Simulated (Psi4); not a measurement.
**triplet SnGeH6: levels of theory compared**

Wanted: a comparison of 5 runs (U-revPBE/def2-SVP, UB3LYP/def2-SVP, UM06-L/def2-SVP, UPBE0/def2-SVP, UTPSS/def2-SVP) of triplet SnGeH6. 

The calculation is run with Psi4 1.11.

## Step 1: The structure to begin with

SnGeH6 has 8 atoms, charge 0, and is taken as a triplet. SMILES of the parent species: `[GeH3][SnH3]`. The coordinates come from a PBE0-D4/def2-TZVP relaxation. That shape belongs to the parent species and isn't relaxed for this state.

Bond lengths: Ge1–Sn2 2.595 Å, Ge1–H3 1.538 Å, Ge1–H4 1.538 Å, Ge1–H5 1.538 Å, Sn2–H6 1.707 Å, Sn2–H7 1.707 Å, Sn2–H8 1.707 Å. Some angles: Ge1–Sn2–H6 110.4°, Ge1–Sn2–H7 110.5°, Ge1–Sn2–H8 110.4°, Sn2–Ge1–H3 110.4°, Sn2–Ge1–H4 110.4°, Sn2–Ge1–H5 110.4°, H6–Sn2–H7 108.5°, H6–Sn2–H8 108.5°, H7–Sn2–H8 108.5°, H3–Ge1–H4 108.5°.

## Step 2: Energy and forces at U-revPBE/def2-SVP (core potential) (run 1)

The input, calc.inp:

```
memory 2200 mb

molecule system {
  0 3
  Ge    -0.754100     0.285800    -1.041300
  Sn     0.751500    -0.290300     0.992300
  H     -1.830800     1.307300    -0.639500
  H     -1.453400    -0.978600    -1.567000
  H      0.087500     0.886500    -2.179300
  H     -0.187600    -0.932800     2.265200
  H      1.931000    -1.444200     0.553800
  H      1.547900     1.109100     1.560100
  symmetry c1
  no_reorient
  no_com
}

set {
  basis                def2-SVP
  reference            uks
  puream               true
  e_convergence        1e-09
  d_convergence        1e-08
  scf_type             pk
  dft_radial_points    99
  dft_spherical_points 590
  maxiter              100
}

energy_value = gradient("revpbe")
```

On the command line:

```
$ psi4 -i calc.inp -o calc.out -n 1
```

calc.out:

```text
[...]
    !!!  WARNING: ECP capability is in beta. Please check occupations closely.  !!!
[...]
  Running in c1 symmetry.
[...]
  Nuclear repulsion =  223.743526757569839
[...]
  Multiplicity = 3
[...]
  Nalpha       = 31
  Nbeta        = 29
[...]
    Number of basis functions: 88
[...]
   @UKS iter   1: -2292.39524750307874   -2.04770e+00   2.91804e-02 DIIS/ADIIS
[...]
   @UKS iter  17: -2294.28616172285183   -1.36424e-12   8.04251e-09 DIIS
[...]
   @S^2 Observed:                2.002686934E+00
[...]
  @UKS Final Energy: -2294.28616172285183
   => Energetics <=
    Nuclear Repulsion Energy =            223.7435267575698390
    One-Electron Energy =               -3719.3856316766741656
    Two-Electron Energy =                1300.4935754111620554
    DFT Exchange-Correlation Energy =     -99.1376322149092175
    Empirical Dispersion Energy =           0.0000000000000000
    VV10 Nonlocal Energy =                  0.0000000000000000
    Total Energy =                      -2294.2861617228518298
  UHF NO Occupations:
  HONO-2 :   29  A 1.9995150
  HONO-1 :   30  A 1.0000000
[...]
  -Total Gradient:
     Atom            X                  Y                   Z
    ------   -----------------  -----------------  -----------------
       1        0.055662658559    -0.021263652240     0.075049368379
       2       -0.048862600439     0.018645919249    -0.065831323878
       3        0.008180634921    -0.008430117308    -0.005015659185
       4        0.004922557179     0.011400232041     0.003018577643
       5       -0.008453175914    -0.004734236912     0.008254255216
       6        0.008131785610     0.006182705239    -0.012576585496
       7       -0.011587451829     0.010976729346     0.003228399665
       8       -0.007996223466    -0.012776387739    -0.006128773009
[...]
```

Wall time 23 s (1 thread of AMD EPYC 9R45 (Zen 5), shared host); peak memory 1.2 GiB.

## Step 3: Energy and gradient at UB3LYP/def2-SVP (core potential) (run 2)

The input, geh6sn.in:

```
memory 2.2 GB

molecule {
  0 3
  Ge    -0.754100     0.285800    -1.041300
  Sn     0.751500    -0.290300     0.992300
  H     -1.830800     1.307300    -0.639500
  H     -1.453400    -0.978600    -1.567000
  H      0.087500     0.886500    -2.179300
  H     -0.187600    -0.932800     2.265200
  H      1.931000    -1.444200     0.553800
  H      1.547900     1.109100     1.560100
  symmetry c1
  no_reorient
  no_com
}

set {
  basis                def2-SVP
  reference            uks
  puream               true
  e_convergence        1e-09
  d_convergence        1e-08
  scf_type             pk
  dft_radial_points    99
  dft_spherical_points 590
  maxiter              100
}

E, wfn = gradient("b3lyp", return_wfn=True)
print_variables()
```

On the command line:

```
$ psi4 -i geh6sn.in -o geh6sn.out -n 1
```

geh6sn.out:

```text
[...]
    !!!  WARNING: ECP capability is in beta. Please check occupations closely.  !!!
[...]
  Running in c1 symmetry.
[...]
  Nuclear repulsion =  223.743526757569839
[...]
  Multiplicity = 3
[...]
  Nalpha       = 31
  Nbeta        = 29
[...]
    Number of basis functions: 88
[...]
   @UKS iter   1: -2292.74207312597173   -2.45097e+00   2.82750e-02 ADIIS/DIIS
[...]
   @UKS iter  18: -2294.52231136428873   -1.04592e-11   5.72542e-09 DIIS
[...]
   @S^2 Observed:                2.001825769E+00
[...]
  @UKS Final Energy: -2294.52231136428873
   => Energetics <=
    Nuclear Repulsion Energy =            223.7435267575698390
    One-Electron Energy =               -3719.5548218067933703
    Two-Electron Energy =                1281.3843724354999267
    DFT Exchange-Correlation Energy =     -80.0953887505651494
    Empirical Dispersion Energy =           0.0000000000000000
    VV10 Nonlocal Energy =                  0.0000000000000000
    Total Energy =                      -2294.5223113642891803
  UHF NO Occupations:
  HONO-2 :   29  A 1.9995645
  HONO-1 :   30  A 1.0000000
[...]
  -Total Gradient:
     Atom            X                  Y                   Z
    ------   -----------------  -----------------  -----------------
       1        0.059778405057    -0.022836090129     0.080597429032
       2       -0.052830266343     0.020160387293    -0.071180777345
       3        0.006178162730    -0.006573884866    -0.004392819164
       4        0.003596430743     0.009162676953     0.001978909544
       5       -0.007018537936    -0.003627260151     0.006112220753
       6        0.006517592225     0.005086527379    -0.010407964339
       7       -0.009580716558     0.009008592628     0.002464298326
       8       -0.006642332374    -0.010379947591    -0.005172873662
[...]
```

Run time: 24 s. Hardware: 1 thread of AMD EPYC 9R45 (Zen 5), shared host; peak memory 1.2 GiB.

Runs 3 to 4 aren't shown in full; the table further down has their settings and results.

## Step 4: Energy and forces at UTPSS/def2-SVP (core potential) (run 5)

The input, calc.inp:

```
memory 2200 MB

molecule {
  0 3
  Ge    -0.754100     0.285800    -1.041300
  Sn     0.751500    -0.290300     0.992300
  H     -1.830800     1.307300    -0.639500
  H     -1.453400    -0.978600    -1.567000
  H      0.087500     0.886500    -2.179300
  H     -0.187600    -0.932800     2.265200
  H      1.931000    -1.444200     0.553800
  H      1.547900     1.109100     1.560100
  symmetry c1
  no_reorient
  no_com
}

set {
  basis def2-SVP
  reference uks
  puream true
  e_convergence 1e-09
  d_convergence 1e-08
  scf_type pk
  dft_radial_points 99
  dft_spherical_points 590
  maxiter 100
}

e, wfn = gradient("tpss", return_wfn=True)
print_variables()
```

On the command line:

```
$ psi4 -n 1 calc.inp calc.out
```

calc.out:

```text
[...]
    !!!  WARNING: ECP capability is in beta. Please check occupations closely.  !!!
[...]
  Running in c1 symmetry.
[...]
  Nuclear repulsion =  223.743526757569839
[...]
  Multiplicity = 3
[...]
  Nalpha       = 31
  Nbeta        = 29
[...]
    Number of basis functions: 88
[...]
   @UKS iter   1: -2292.44347237308148   -2.10075e+00   2.90272e-02 DIIS/ADIIS
[...]
   @UKS iter  18: -2294.30129089427373   -1.36424e-12   7.21431e-09 DIIS
[...]
   @S^2 Observed:                2.002407348E+00
[...]
  @UKS Final Energy: -2294.30129089427373
   => Energetics <=
    Nuclear Repulsion Energy =            223.7435267575698390
    One-Electron Energy =               -3719.0738731945166364
    Two-Electron Energy =                1300.1741173536881888
    DFT Exchange-Correlation Energy =     -99.1450618110146422
    Empirical Dispersion Energy =           0.0000000000000000
    VV10 Nonlocal Energy =                  0.0000000000000000
    Total Energy =                      -2294.3012908942737340
  UHF NO Occupations:
  HONO-2 :   29  A 1.9995134
  HONO-1 :   30  A 1.0000000
[...]
  -Total Gradient:
     Atom            X                  Y                   Z
    ------   -----------------  -----------------  -----------------
       1        0.057437352045    -0.021932807296     0.077415120117
       2       -0.049984450159     0.019064792039    -0.067315224514
       3        0.005844618868    -0.006146469943    -0.003925948961
       4        0.003446420994     0.008461845638     0.001988491786
       5       -0.006407079010    -0.003402110549     0.005804083242
       6        0.006380923422     0.005190831151    -0.010728575533
       7       -0.009841869500     0.009154304023     0.002226957593
       8       -0.006879571054    -0.010388648644    -0.005468857821
[...]
```

Wall time 62 s (1 thread of AMD EPYC 9R45 (Zen 5), shared host); peak memory 1.4 GiB.

## Step 5: All runs side by side

```csv
run,level,task,energy (Eh),dipole moment (D),HOMO energy (eV),⟨S²⟩,wall time
1,U-revPBE/def2-SVP (core potential),gradient,-2294.286162,0.96,-1.47,2.003,23 s
2,UB3LYP/def2-SVP (core potential),gradient,-2294.522311,0.95,-2.05,2.002,24 s
3,UM06-L/def2-SVP (core potential),gradient,-2294.489241,1.18,-1.31,2.004,49 s
4,UPBE0/def2-SVP (core potential),energy,-2294.132123,1.04,-2.18,2.003,20 s
5,UTPSS/def2-SVP (core potential),gradient,-2294.301291,0.95,-1.51,2.002,62 s
```

## Step 6: What came out

```
                                 quantity           value
                      run 5: total energy  -2294.30129 Eh
                     run 5: dipole moment          0.95 D
run 5: HOMO energy (highest over α and β)        -1.51 eV
                              run 5: ⟨S²⟩           2.002
          run 5: largest force on an atom      5.084 eV/Å
```

In words: The dipole moment (its size) runs from 0.95 D (UTPSS/def2-SVP) to 1.18 D (UM06-L/def2-SVP). Totals of different functionals can't be ranked against each other. All runs together took 3 min, the longest 62 s.
